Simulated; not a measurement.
**U-r2SCAN/def2-SVPD run of C2H3Ge (SMILES [C]#[C][GeH3])**

What is the vertical electron affinity of C2H3Ge at U-r2SCAN/def2-SVPD? 

Program for the calculation: unnamed code.

55 further runs of the same task are left out: 6 that didn't finish, 49 set aside as unsound or not needed. Runs told in other sessions of the task aren't counted.

## 1. Starting point

C2H3Ge: 6 atoms, total charge 0, spin state doublet. As SMILES, `[C]#[C][GeH3]`. The coordinates come from a PBE0-D4/def2-TZVP relaxation.

Bond lengths: C1–C2 1.211 Å, C2–Ge3 1.905 Å, Ge3–H4 1.532 Å, Ge3–H5 1.532 Å, Ge3–H6 1.532 Å. Angles: C1–C2–Ge3 180.0°, C2–Ge3–H4 108.1°, C2–Ge3–H5 108.1°, C2–Ge3–H6 108.1°, H4–Ge3–H5 110.8°, H4–Ge3–H6 110.8°, H5–Ge3–H6 110.8°.

## 2. A single-point energy at U-r2SCAN/def2-SVPD

The input, input.yaml:

```yaml
crystal:
  periodic: [false, false, false]
  atoms:
    - symbol: C
      position_ang: [1.063000, -1.993700, 1.127200]
    - symbol: C
      position_ang: [0.554800, -1.039400, 0.581600]
    - symbol: Ge
      position_ang: [-0.244200, 0.461100, -0.277700]
    - symbol: H
      position_ang: [-1.482100, -0.028100, -1.035900]
    - symbol: H
      position_ang: [0.783700, 1.059700, -1.242900]
    - symbol: H
      position_ang: [-0.633000, 1.476400, 0.801400]
basis:
  gaussian:
    orbitals: def2-SVPD
magnetization:
  spin_polarized: true
  initial_magnetization: 1
hamiltonian:
  xc: r2scan
accuracy: high
output: {orbitals: {seedname: orbitals}}
```

Launch:

```
$ dft run input.yaml --threads 1 --pin off --max-ram 3480MiB --events-out events.jsonl --progress --plain --runs-dir runs
```

Standard output:

```text
Warning: RAYON_NUM_THREADS=1 ignored (pool sized by the plan → 1); use --threads N
Functional definition: r2SCAN
  name "r2SCAN"
  parameter k0 = 0.174
  parameter k1 = 0.065
  parameter a1 = 4.9479
  exchange = r2scan_x(k0 = k0, k1 = k1, a1 = a1)
  correlation = r2scan_c
2013 factors; integrals over basis functions are off by at most 4.5e-9 eV
mean field evaluation 1: about -58621.3712 eV, gradient 3.0e1 eV
mean field evaluation 2: about -58614.5875 eV, gradient 4.6e1 eV
mean field evaluation 4: about -58625.5891 eV, gradient 2.4e0 eV
mean field evaluation 8: about -58625.6281 eV, gradient 2.0e-1 eV
mean field evaluation 16: about -58625.6298 eV, gradient 3.0e-4 eV
mean field evaluation 32: about -58625.6298 eV, gradient 2.7e-8 eV
mean field -58625.62975749 eV, -2154.4521557087 hartree, gradient 2.7e-8 eV, S^2 0.800382; 2 other end points of the search recorded, 0 dependent functions left out
reference -58625.62976038 eV, -2154.4521558148 hartree; 24, 23 occupied and 78, 79 virtual orbitals, 2013 factors
Total energy: -58625.62976038 eV, -2154.4521558148 hartree
```

It took 31 s on 1 thread of Arm Neoverse V1, shared host; peak memory 0.43 GiB.

## 3. The singlet anion, same level

The input, job.yaml:

```yaml
crystal:
  periodic: [false, false, false]
  atoms:
    - {symbol: C, position_ang: [1.063000, -1.993700, 1.127200]}
    - {symbol: C, position_ang: [0.554800, -1.039400, 0.581600]}
    - {symbol: Ge, position_ang: [-0.244200, 0.461100, -0.277700]}
    - {symbol: H, position_ang: [-1.482100, -0.028100, -1.035900]}
    - {symbol: H, position_ang: [0.783700, 1.059700, -1.242900]}
    - {symbol: H, position_ang: [-0.633000, 1.476400, 0.801400]}
basis:
  gaussian:
    orbitals: def2-SVPD
total_charge: -1
hamiltonian:
  xc: {name: r2SCAN}
accuracy: high
output:
  orbitals: {seedname: orbitals}
```

Launch:

```
$ dft run job.yaml --threads 1 --pin off --max-ram 3480MiB --events-out events.jsonl --progress --plain --runs-dir runs
```

Standard output:

```text
Warning: RAYON_NUM_THREADS=1 ignored (pool sized by the plan → 1); use --threads N
[... 7 set-up lines as earlier in the session ...]
2014 factors; integrals over basis functions are off by at most 4.5e-9 eV
mean field evaluation 1: about -58624.0747 eV, gradient 4.3e1 eV
mean field evaluation 2: about -58546.0262 eV, gradient 1.3e2 eV
mean field evaluation 4: about -58628.0379 eV, gradient 1.4e1 eV
mean field evaluation 8: about -58628.4996 eV, gradient 1.8e-1 eV
mean field evaluation 16: about -58628.4996 eV, gradient 1.5e-5 eV
mean field -58628.49964678 eV, -2154.5576221948 hartree, gradient 1.8e-8 eV, S^2 0.000000; 0 other end points of the search recorded, 0 dependent functions left out
reference -58628.49964770 eV, -2154.5576222287 hartree; 24, 24 occupied and 78, 78 virtual orbitals, 2014 factors
Total energy: -58628.49964770 eV, -2154.5576222287 hartree
```

It took 13 s on 1 thread of Arm Neoverse V1, shared host; peak memory 0.3 GiB.

## 4. Outcome

At U-r2SCAN/def2-SVPD:

| quantity | value |
| --- | --- |
| doublet C2H3Ge: total energy | -2154.45216 Eh |
| doublet C2H3Ge: HOMO energy (highest over α and β) | -7.27 eV |
| doublet C2H3Ge: LUMO energy (lowest over α and β) | -5.20 eV |
| doublet C2H3Ge: ⟨S²⟩ | 0.800 |
| singlet anion: total energy | -2154.55762 Eh |
| singlet anion: HOMO energy | -0.02 eV |
| singlet anion: LUMO energy | 3.78 eV |
| singlet anion: HOMO–LUMO gap (to an unbound level, set by the basis) | 3.80 eV |
| vertical electron affinity (to the singlet anion) | 2.870 eV |

What this shows: At fixed nuclei the extra electron is bound by 2.87 eV (277 kJ/mol).
